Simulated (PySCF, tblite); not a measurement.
**C₆H₉NSeSi: geometry, infrared bands and NMR shifts**

What infrared bands and NMR shifts should C₆H₉NSeSi (`C[Se][SiH2]/C=C\C=C\C#N`) show?

The runs use tblite 0.8.0 and PySCF 2.14.0, with density-fitted response routines of our own; the level of theory stands in each step. All values are computed, except where a source is named. Atoms are numbered from 0 throughout.

**1. Starting geometry**

18 atoms, charge 0, multiplicity 1; geometry from: force field or distance geometry start.

Bonds of the start (Å): C0–Se1 1.93, Se1–Si2 2.27, Si2–C3 1.84, C3–C4 1.32, C4–C5 1.46, C5–C6 1.32, C6–C7 1.44, C7–N8 1.15, C0–H9 1.09, C0–H10 1.13, C0–H11 1.11, Si2–H12 1.46, Si2–H13 1.47, C3–H14 1.07, C4–H15 1.08, C5–H16 1.09, C6–H17 1.09.

**2. Optimising the geometry with GFN2-xTB**

What the job is given:

```
{"job": {"kind": "relax", "xc": "GFN2-xTB", "basis": "xTB"}, "charge": 0, "multiplicity": 1}
C      4.305000     0.409500     0.482900
Se     2.980500    -0.546700    -0.550700
Si     0.921300    -0.236600     0.358500
C     -0.215700    -1.408300    -0.496800
C     -1.500000    -1.137300    -0.629000
C     -2.095800     0.104900    -0.152200
C     -3.386600     0.296900    -0.350200
C     -4.079100     1.476600     0.089300
N     -4.657600     2.414000     0.427700
H      5.328500     0.051000     0.355900
H      4.334700     1.491600     0.168400
H      4.020900     0.327200     1.554000
H      0.478700     1.142800     0.170900
H      0.995400    -0.613200     1.776900
H      0.200700    -2.326100    -0.851000
H     -2.132800    -1.855300    -1.125700
H     -1.527900     0.879700     0.364700
H     -3.978800    -0.464300    -0.854700
```

Command:

```
$ OMP_NUM_THREADS=1 python probes_run.py task.json out
```

The driver reads the jobs from task.json and runs them one after another.

Standard output:

```text
step      E/eV     max force
  0    -684.91869    2.091
  1    -685.03531    1.419
  2    -685.08861    1.076
  3    -685.10184    2.372
  4    -685.15017    0.525
  5    -685.17715    0.597
  6    -685.19765    0.448
  7    -685.20686    0.347
  8    -685.22149    0.415
  9    -685.23500    0.597
 10    -685.24840    0.412
 11    -685.25757    0.231
 12    -685.26500    0.298
 13    -685.27242    0.451
 14    -685.27909    0.367
 15    -685.28340    0.165
 16    -685.28591    0.114
 17    -685.28778    0.208
 18    -685.28975    0.208
 19    -685.29210    0.129
 20    -685.29447    0.134
 21    -685.29654    0.141
 22    -685.29822    0.127
 23    -685.29946    0.102
 24    -685.30040    0.084
 25    -685.30132    0.098
 26    -685.30230    0.105
 27    -685.30317    0.068
 28    -685.30390    0.062
 29    -685.30455    0.064
 30    -685.30521    0.077
 31    -685.30584    0.057
 32    -685.30644    0.057
 33    -685.30707    0.070
 34    -685.30784    0.092
 35    -685.30875    0.083
 36    -685.30966    0.068
 37    -685.31039    0.063
 38    -685.31100    0.084
 39    -685.31157    0.080
 40    -685.31211    0.067
 41    -685.31258    0.066
 42    -685.31304    0.055
 43    -685.31355    0.064
 44    -685.31419    0.069
 45    -685.31494    0.084
 46    -685.31566    0.088
 47    -685.31627    0.066
 48    -685.31689    0.068
 49    -685.31755    0.079
 50    -685.31819    0.065
 51    -685.31873    0.054
 52    -685.31919    0.063
 53    -685.31965    0.060
 54    -685.32017    0.067
 55    -685.32074    0.061
 56    -685.32127    0.059
 57    -685.32178    0.081
 58    -685.32237    0.081
 59    -685.32335    0.076
 60    -685.32392    0.057
 61    -685.32418    0.029
 62    -685.32428    0.027
 63    -685.32435    0.027
 64    -685.32445    0.024
 65    -685.32458    0.029
 66    -685.32474    0.038
 67    -685.32491    0.039
 68    -685.32510    0.034
 69    -685.32531    0.041
 70    -685.32552    0.037
 71    -685.32569    0.032
 72    -685.32585    0.033
 73    -685.32601    0.038
 74    -685.32621    0.037
 75    -685.32640    0.036
 76    -685.32657    0.030
 77    -685.32668    0.024
 78    -685.32677    0.020
 79    -685.32686    0.023
 80    -685.32695    0.020
 81    -685.32702    0.018
 82    -685.32706    0.016
 83    -685.32709    0.014
 84    -685.32711    0.012
 85    -685.32714    0.012
 86    -685.32718    0.014
 87    -685.32722    0.016
 88    -685.32727    0.021
 89    -685.32735    0.026
 90    -685.32747    0.033
 91    -685.32767    0.041
 92    -685.32792    0.042
 93    -685.32812    0.032
 94    -685.32824    0.029
 95    -685.32833    0.024
 96    -685.32843    0.029
 97    -685.32856    0.035
 98    -685.32874    0.046
 99    -685.32898    0.055
100    -685.32928    0.050
101    -685.32957    0.044
102    -685.32979    0.037
103    -685.32996    0.033
104    -685.33015    0.047
105    -685.33039    0.061
106    -685.33071    0.075
107    -685.33109    0.066
108    -685.33137    0.058
109    -685.33158    0.139
110    -685.33174    0.108
111    -685.33189    0.031
112    -685.33200    0.042
113    -685.33214    0.036
114    -685.33228    0.037
115    -685.33237    0.023
116    -685.33244    0.020
117    -685.33245    0.009
```

Relaxation path: (not every step is listed)

```csv
step,energy from step 0 (eV),largest force (eV/Å)
0,0.0000,2.0910
1,-0.1166,1.4187
2,-0.1699,1.0761
3,-0.1832,2.3719
4,-0.2315,0.5245
5,-0.2585,0.5972
6,-0.2790,0.4483
7,-0.2882,0.3469
8,-0.3028,0.4146
18,-0.3711,0.2076
28,-0.3852,0.0622
38,-0.3923,0.0844
48,-0.3982,0.0677
58,-0.4037,0.0813
68,-0.4064,0.0336
78,-0.4081,0.0204
88,-0.4086,0.0206
98,-0.4101,0.0460
108,-0.4127,0.0578
112,-0.4133,0.0419
113,-0.4135,0.0357
114,-0.4136,0.0368
115,-0.4137,0.0229
116,-0.4138,0.0195
117,-0.4138,0.0086
```

Close pairs (by a distance rule), those that changed most:

```
  bond  before (Å)  after (Å)  change (Å)
C0–H10       1.127      1.087      -0.041
Si2–C3       1.843      1.878      +0.035
 C6–C7       1.437      1.403      -0.033
C0–H11       1.111      1.087      -0.025
 C5–C6       1.320      1.344      +0.024
 C4–C5       1.458      1.434      -0.023
 C3–C4       1.319      1.338      +0.019
C0–Se1       1.933      1.952      +0.019
```

The end geometry stands in the next job.

**3. Infrared spectrum with GFN2-xTB**

What the job is given:

```
{"job": {"kind": "ir", "xc": "GFN2-xTB", "basis": "xTB"}, "charge": 0, "multiplicity": 1}
C      4.180615     0.332078     0.622026
Se     3.101221    -1.084748    -0.175969
Si     1.072884    -0.123603     0.213704
C     -0.142960    -1.274272    -0.637609
C     -1.463582    -1.077881    -0.722605
C     -2.142947     0.054362    -0.162256
C     -3.469662     0.244735    -0.263605
C     -4.112707     1.362646     0.289733
N     -4.642529     2.275740     0.740697
H      5.223761     0.044656     0.528254
H      4.000922     1.261122     0.087778
H      3.915305     0.437508     1.670406
H      1.084952     1.228259    -0.357096
H      0.848931    -0.034231     1.661738
H      0.272418    -2.163820    -1.096494
H     -2.090626    -1.796298    -1.240069
H     -1.536694     0.779269     0.363030
H     -4.108061    -0.459206    -0.782599
```

Standard output:

```text
mode    cm-1     km/mol
  1      24.8      2.44
  2      39.3      5.56
  3      49.0      5.29
  4      90.5      0.09
  5     117.3      6.64
  6     129.4      0.32
  7     131.5      0.10
  8     151.8      1.06
  9     180.3      4.98
 10     299.9      2.15
 11     318.3      2.00
 12     396.3     44.48
 13     448.4     23.44
 14     505.9     49.66
 15     520.4      5.87
 16     565.1      6.97
 17     571.3      5.84
 18     574.4      4.12
 19     682.9    704.18
 20     729.5     15.96
 21     749.3     60.87
 22     784.1    244.01
 23     799.4     28.37
 24     892.2      4.54
 25     893.9     18.67
 26     924.0      1.17
 27     991.9     17.23
 28    1037.4      2.11
 29    1096.2      3.54
 30    1183.1      0.98
 31    1239.9      8.77
 32    1267.3      1.97
 33    1292.3     14.37
 34    1344.1      1.38
 35    1437.2      4.53
 36    1441.8      7.50
 37    1607.5      9.35
 38    1618.4     52.61
 39    2203.2    331.22
 40    2220.3    126.68
 41    2359.5    248.53
 42    3010.4      8.35
 43    3019.1     14.16
 44    3021.4     29.90
 45    3035.1      4.93
 46    3038.0     20.22
 47    3051.1      4.16
 48    3081.7     44.79
```

The strongest bands and the atoms that carry them (share of the mass-weighted mode):

| cm⁻¹ | km/mol | atoms |
| --- | --- | --- |
| 506 | 49.7 | C7 34 %, H13 12 %, H12 10 % |
| 683 | 704.2 | H12 42 %, H13 39 % |
| 749 | 60.9 | C3 47 %, Si2 24 % |
| 784 | 244.0 | H12 44 %, H13 43 % |
| 1618 | 52.6 | C6 27 %, C3 27 %, C4 24 %, C5 19 % |
| 2203 | 331.2 | H13 57 %, H12 38 % |
| 2220 | 126.7 | H12 58 %, H13 40 % |
| 2360 | 248.5 | C7 60 %, N8 39 % |

**4. Shielding tensors: PBE0/pcSseg-1**

Settings changed since step 3:

```diff
@@ -1,2 +1,2 @@
-{"job": {"kind": "ir", "xc": "GFN2-xTB", "basis": "xTB"}, "charge": 0, "multiplicity": 1}
+{"job": {"kind": "nmr", "xc": "PBE0", "basis": "pcSseg-1"}, "charge": 0, "multiplicity": 1}
 C      4.180615     0.332078     0.622026
```

With the program's defaults for keys left out, this is: GIAO PBE0/pcSseg-1 NMR shielding, non-relativistic, gas phase.

Standard output:

```text
coarse grid: 72192 points
cycle   1  E = -2978.6987567086  dE =  5.071e-02  |g| = 7.881e-01  |ddm| = 4.187e+00
cycle   2  E = -2978.5783949376  dE =  1.204e-01  |g| = 9.450e-01  |ddm| = 1.259e+00
cycle   3  E = -2978.7190714528  dE = -1.407e-01  |g| = 4.612e-01  |ddm| = 1.070e+00
cycle   4  E = -2978.7641220370  dE = -4.505e-02  |g| = 6.257e-02  |ddm| = 3.261e-01
cycle   5  E = -2978.7648146870  dE = -6.927e-04  |g| = 2.082e-02  |ddm| = 7.285e-02
cycle   6  E = -2978.7649348163  dE = -1.201e-04  |g| = 4.709e-03  |ddm| = 2.391e-02
cycle   7  E = -2978.7649396599  dE = -4.844e-06  |g| = 2.075e-03  |ddm| = 5.605e-03
final grid: 151592 points
cycle   8  E = -2978.7649669674  dE =  1.940e-06  |g| = 3.409e-03  |ddm| = 4.613e-03
cycle   9  E = -2978.7649600274  dE =  6.940e-06  |g| = 6.117e-03  |ddm| = 7.814e-03
cycle  10  E = -2978.7649699680  dE = -9.941e-06  |g| = 5.397e-04  |ddm| = 5.223e-03
cycle  11  E = -2978.7649700373  dE = -6.929e-08  |g| = 1.278e-04  |ddm| = 4.892e-04
cycle  12  E = -2978.7649700413  dE = -3.995e-09  |g| = 1.601e-05  |ddm| = 1.185e-04
cycle  13  E = -2978.7649700414  dE = -6.003e-11  |g| = 7.160e-06  |ddm| = 2.199e-05
converged SCF energy = -2978.7649700414

GIAO shielding tensors (ppm)
atom      isotropic    diamagn.    paramagn.     s11        s22        s33       span
  0 C      178.192     247.765     -69.572    168.084    173.269    193.225     25.141
  1 Se    2122.364    3002.783    -880.419   1855.084   1878.647   2633.360    778.276
  2 Si     385.266     881.509    -496.243    350.771    357.190    447.837     97.066
  3 C       44.414     262.594    -218.180    -62.084     35.832    159.495    221.579
  4 C       33.790     251.468    -217.678    -80.926     34.237    148.059    228.985
  5 C       29.196     259.562    -230.366    -90.711     30.546    147.754    238.465
  6 C       77.494     251.503    -174.009    -20.543     95.234    157.791    178.334
  7 C       64.082     258.149    -194.067    -51.484    -49.084    292.815    344.298
  8 N      -61.661     339.604    -401.265   -204.877   -196.622    216.516    421.394
  9 H       29.838      26.967       2.871     23.281     26.678     39.554     16.273
 10 H       29.681      29.560       0.121     23.077     27.278     38.687     15.610
 11 H       29.667      29.226       0.441     23.043     27.179     38.777     15.734
 12 H       26.325      31.510      -5.185     21.899     25.543     31.532      9.633
 13 H       26.269      31.041      -4.772     21.741     25.433     31.633      9.892
 14 H       25.289      31.401      -6.112     22.184     22.671     31.014      8.829
 15 H       24.561      31.190      -6.629     22.382     22.602     28.699      6.317
 16 H       24.559      36.015     -11.456     19.379     22.653     31.644     12.265
 17 H       26.264      27.011      -0.747     23.183     26.236     29.374      6.191
```

Wall time 2.5 min (1 thread of Intel Xeon at 2.50GHz, shared host); peak memory 1.1 GiB.

The references, computed at this level on geometries of the same kind, shield at (ppm): ¹H TMS 31.72, ¹³C TMS 186.9, ²⁹Si TMS 349.2, ¹⁵N NH3 267.7, ⁷⁷Se Me2Se 1758. Their shielding less the atom's gives the shift. The references are single molecules in the gas phase, so shifts against H2O, NH3, PH3, H3PO4 or CFCl3 are not on the usual liquid scales and can be off by tens of ppm. Atoms listed in one row are averaged.

```csv
atoms,environment,σ (ppm),δ (ppm)
C5,alkene CH,29.2,157.7
C4,alkene CH,33.8,153.1
C3,alkene CH,44.4,142.5
C7,nitrile carbon,64.1,122.8
C6,alkene CH,77.5,109.4
C0,methyl carbon bonded to Se,178.2,8.7
H16,hydrogen on an alkene CH,24.56,7.16
H15,hydrogen on an alkene CH,24.56,7.16
H14,hydrogen on an alkene CH,25.29,6.43
H17,hydrogen on an alkene CH,26.26,5.45
"H12, H13","hydrogen on a silicon bonded to C, Se",26.30,5.42
"H9, H10, H11",hydrogen on a methyl carbon bonded to Se,29.73,1.99
Se1,"selenium bonded to C, Si",2122,-364
Si2,"silicon bonded to C, Se, 2 H",385.3,-36.1
N8,nitrile nitrogen,-61.7,329.4
```

The run also stored atomic charges by several schemes (e):

```csv
atoms,Mulliken,IAO,Hirshfeld,ESP fit
C0,-0.35,-0.53,-0.13,-0.53
Se1,-0.40,-0.09,-0.05,-0.17
Si2,0.67,0.61,0.28,0.20
C3,-0.39,-0.40,-0.12,-0.36
C4,-0.07,-0.12,-0.03,-0.07
C5,-0.11,-0.09,-0.01,0.09
C6,-0.13,-0.19,-0.02,-0.48
C7,0.11,0.14,0.08,0.50
N8,-0.24,-0.24,-0.22,-0.48
```

Mayer bond orders: C0–Se1 1.02, Se1–Si2 0.96, Si2–C3 0.88, C3–C4 1.83, C4–C5 1.12, C5–C6 1.72, C6–C7 1.07, C7–N8 3.00.

**5. Results**

| quantity | value |
| --- | --- |
| strongest single infrared mode (GFN2-xTB) | 683 cm⁻¹, 704 km/mol |
| zero-point energy (GFN2-xTB) | 78.9 kcal/mol |
| ¹³C shifts against TMS (PBE0/pcSseg-1) | 157.7, 153.1, 142.5, 122.8, 109.4, 8.7 ppm |
| ¹H shifts against TMS (PBE0/pcSseg-1, means over atoms taken as alike) | 7.16, 7.16, 6.43, 5.45, 5.42, 1.99 ppm |
| ⁷⁷Se shifts against Me2Se (PBE0/pcSseg-1) | -364 ppm |
| ²⁹Si shifts against TMS (PBE0/pcSseg-1) | -36.1 ppm |
| ¹⁵N shifts against NH3 (PBE0/pcSseg-1) | 329.4 ppm |

In words: Over 117 steps the energy fell by 0.414 eV; of the close pairs, C0–H10 changed most, 1.127 to 1.087 Å. All 48 modes are real, so the xTB geometry is a minimum. The strongest single mode, at 683 cm⁻¹, moves mainly H12 and H13. GFN2-xTB is a fitted tight-binding method: band positions and strengths are rough. Its intensities can rank the bands wrongly. At PBE0/pcSseg-1: Shielding is most anisotropic at Se1 (span 778 ppm, paramagnetic term -880 ppm). Spin-orbit coupling is left out, which matters for shieldings and couplings at and beside the heavy atoms.
